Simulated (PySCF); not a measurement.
**C5H10O2 (tetrahydrofurfuryl alcohol): levels of theory compared**

Wanted: a comparison of 3 runs (B3LYP/6-31G*, M06-2X/6-31G*, wB97X/6-31G*) of C5H10O2 (tetrahydrofurfuryl alcohol). 

The results are computed with PySCF 2.14.0.

### 1 Starting point

C5H10O2: 17 atoms, total charge 0, spin state singlet. SMILES: `OCC1CCCO1`. Geometry: relaxed at PBE0-D4/def2-TZVP. This is one conformer, not always the lowest.

Some bond lengths: O1–C2 1.404 Å, C2–C3 1.513 Å, C3–C4 1.530 Å, C4–C5 1.526 Å, C5–C6 1.516 Å, C3–O7 1.432 Å, C6–O7 1.416 Å, O1–H8 0.964 Å, C2–H9 1.102 Å, C2–H10 1.094 Å, C3–H11 1.096 Å, C4–H12 1.090 Å, C4–H13 1.095 Å, C5–H14 1.093 Å, C5–H15 1.091 Å, C6–H16 1.100 Å. Some angles: O1–C2–C3 111.8°, C2–C3–C4 113.7°, C2–C3–O7 108.7°, C4–C3–O7 106.7°, C3–C4–C5 103.4°, C4–C5–C6 101.4°, C5–C6–O7 104.8°, C3–O7–C6 109.2°, O1–C2–H9 111.2°, O1–C2–H10 107.3°.

### 2 The energy at B3LYP/6-31G(d) (spherical functions) (run 1)

The input, calc.py:

```python
from pyscf import gto, dft

mol = gto.M(
    atom='''
O    0.704900  -2.363000  -1.453010
C    0.453880  -0.982620  -1.511010
C    0.717000  -0.308280  -0.182680
C    0.365580   1.180760  -0.169650
C   -0.410440   1.348580   1.133320
C   -1.072710  -0.009070   1.264510
O   -0.096710  -0.932210   0.817090
H    0.250880  -2.685590  -0.666750
H   -0.586240  -0.778760  -1.811590
H    1.110450  -0.564170  -2.279630
H    1.758900  -0.487150   0.105240
H    1.250700   1.814510  -0.227030
H   -0.273100   1.423140  -1.025300
H    0.272610   1.511320   1.970850
H   -1.124340   2.173280   1.106940
H   -1.977110  -0.064640   0.641220
H   -1.344280  -0.276100   2.287480
''',
    verbose=4,
    max_memory=1860,
    basis='6-31g*',
    spin=0,
)

mf = dft.RKS(mol, xc='b3lyp')
mf.conv_tol = 1e-10
mf.grids.level = 5
mf.kernel()
if not mf.converged:
    mf = mf.newton().run(mf.mo_coeff, mf.mo_occ)

etot = mf.e_tot
print('Final energy', etot)
```

Started as:

```
$ OMP_NUM_THREADS=1 python calc.py
```

Output:

```text
PySCF version 2.14.0

[... 87 lines left out ...]
converged SCF energy = -346.970096206826
Final energy -346.97009620682576
```

It took 58 s on 1 thread of Intel Xeon at 2.70GHz, shared host; peak memory 0.68 GiB.

### 3 A single-point energy at M06-2X/6-31G(d) (spherical functions) (run 2)

The input, job.py:

```python
# tetrahydrofurfuryl alcohol
from pyscf import gto, dft

mol = gto.M(
    atom='''
O    0.704900  -2.363000  -1.453010
C    0.453880  -0.982620  -1.511010
C    0.717000  -0.308280  -0.182680
C    0.365580   1.180760  -0.169650
C   -0.410440   1.348580   1.133320
C   -1.072710  -0.009070   1.264510
O   -0.096710  -0.932210   0.817090
H    0.250880  -2.685590  -0.666750
H   -0.586240  -0.778760  -1.811590
H    1.110450  -0.564170  -2.279630
H    1.758900  -0.487150   0.105240
H    1.250700   1.814510  -0.227030
H   -0.273100   1.423140  -1.025300
H    0.272610   1.511320   1.970850
H   -1.124340   2.173280   1.106940
H   -1.977110  -0.064640   0.641220
H   -1.344280  -0.276100   2.287480
''',
    max_memory=1860,
    verbose=4,
    basis='6-31g*',
    charge=0,
)

ks = dft.RKS(mol)
ks.xc = 'm06-2x'
ks.grids.level = 5
ks.conv_tol = 1e-10
ks.kernel()
if not ks.converged:
    ks = ks.newton().run(ks.mo_coeff, ks.mo_occ)

e_tot = ks.e_tot
print(f'total energy: {e_tot:.8f} hartree')
```

Started as:

```
$ OMP_NUM_THREADS=1 python job.py
```

Output:

```text
PySCF version 2.14.0

[... 88 lines left out ...]
converged SCF energy = -346.817928413379
total energy: -346.81792841 hartree
```

Run time: 1.7 min. Hardware: 1 thread of Intel Xeon at 2.70GHz, shared host; peak memory 0.73 GiB.

### 4 The energy at wB97X/6-31G(d) (spherical functions) (run 3)

The input, input.xyz:

```xyz
17

O      0.704900    -2.363000    -1.453010
C      0.453880    -0.982620    -1.511010
C      0.717000    -0.308280    -0.182680
C      0.365580     1.180760    -0.169650
C     -0.410440     1.348580     1.133320
C     -1.072710    -0.009070     1.264510
O     -0.096710    -0.932210     0.817090
H      0.250880    -2.685590    -0.666750
H     -0.586240    -0.778760    -1.811590
H      1.110450    -0.564170    -2.279630
H      1.758900    -0.487150     0.105240
H      1.250700     1.814510    -0.227030
H     -0.273100     1.423140    -1.025300
H      0.272610     1.511320     1.970850
H     -1.124340     2.173280     1.106940
H     -1.977110    -0.064640     0.641220
H     -1.344280    -0.276100     2.287480
```

The input, calc.py:

```python
# tetrahydrofurfuryl alcohol
from pyscf import gto, dft

system = gto.Mole()
system.atom = 'input.xyz'
system.charge = 0
system.verbose = 4
system.basis = '6-31g*'
system.max_memory = 1860
system.build()

mf = dft.RKS(system, xc='wb97x')
mf.conv_tol = 1e-10
mf.grids.level = 5
mf.kernel()
if not mf.converged:
    mf = mf.newton().run(mf.mo_coeff, mf.mo_occ)

e_tot = mf.e_tot
print('E = %.10f Eh' % e_tot)
```

Started as:

```
$ OMP_NUM_THREADS=1 python calc.py
```

Output:

```text
PySCF version 2.14.0

[... 86 lines left out ...]
converged SCF energy = -346.890016177847
E = -346.8900161778 Eh
```

It took 80 s on 1 thread of Intel Xeon at 2.70GHz, shared host; peak memory 0.68 GiB.

### 5 The series

```tsv
run	level	energy (Eh)	dipole moment (D)	HOMO energy (eV)	LUMO energy (eV)	wall time
1	B3LYP/6-31G* (spherical functions)	-346.970096	2.87	-6.66	2.19	58 s
2	M06-2X/6-31G* (spherical functions)	-346.817928	2.98	-8.54	3.30	1.7 min
3	wB97X/6-31G* (spherical functions)	-346.890016	2.97	-9.41	4.70	80 s
```

### 6 Summary of results

```
            quantity          value
 run 3: total energy  -346.89002 Eh
run 3: dipole moment         2.97 D
  run 3: HOMO energy       -9.41 eV
  run 3: LUMO energy        4.70 eV
run 3: HOMO–LUMO gap       14.11 eV
```

What this shows: The dipole moment (its size) runs from 2.87 D (B3LYP/6-31G*) to 2.98 D (M06-2X/6-31G*). The HOMO–LUMO gap runs from 8.84 eV (B3LYP/6-31G*) to 14.11 eV (wB97X/6-31G*). Totals of different functionals can't be ranked against each other. All runs together took 4 min, the longest 1.7 min.
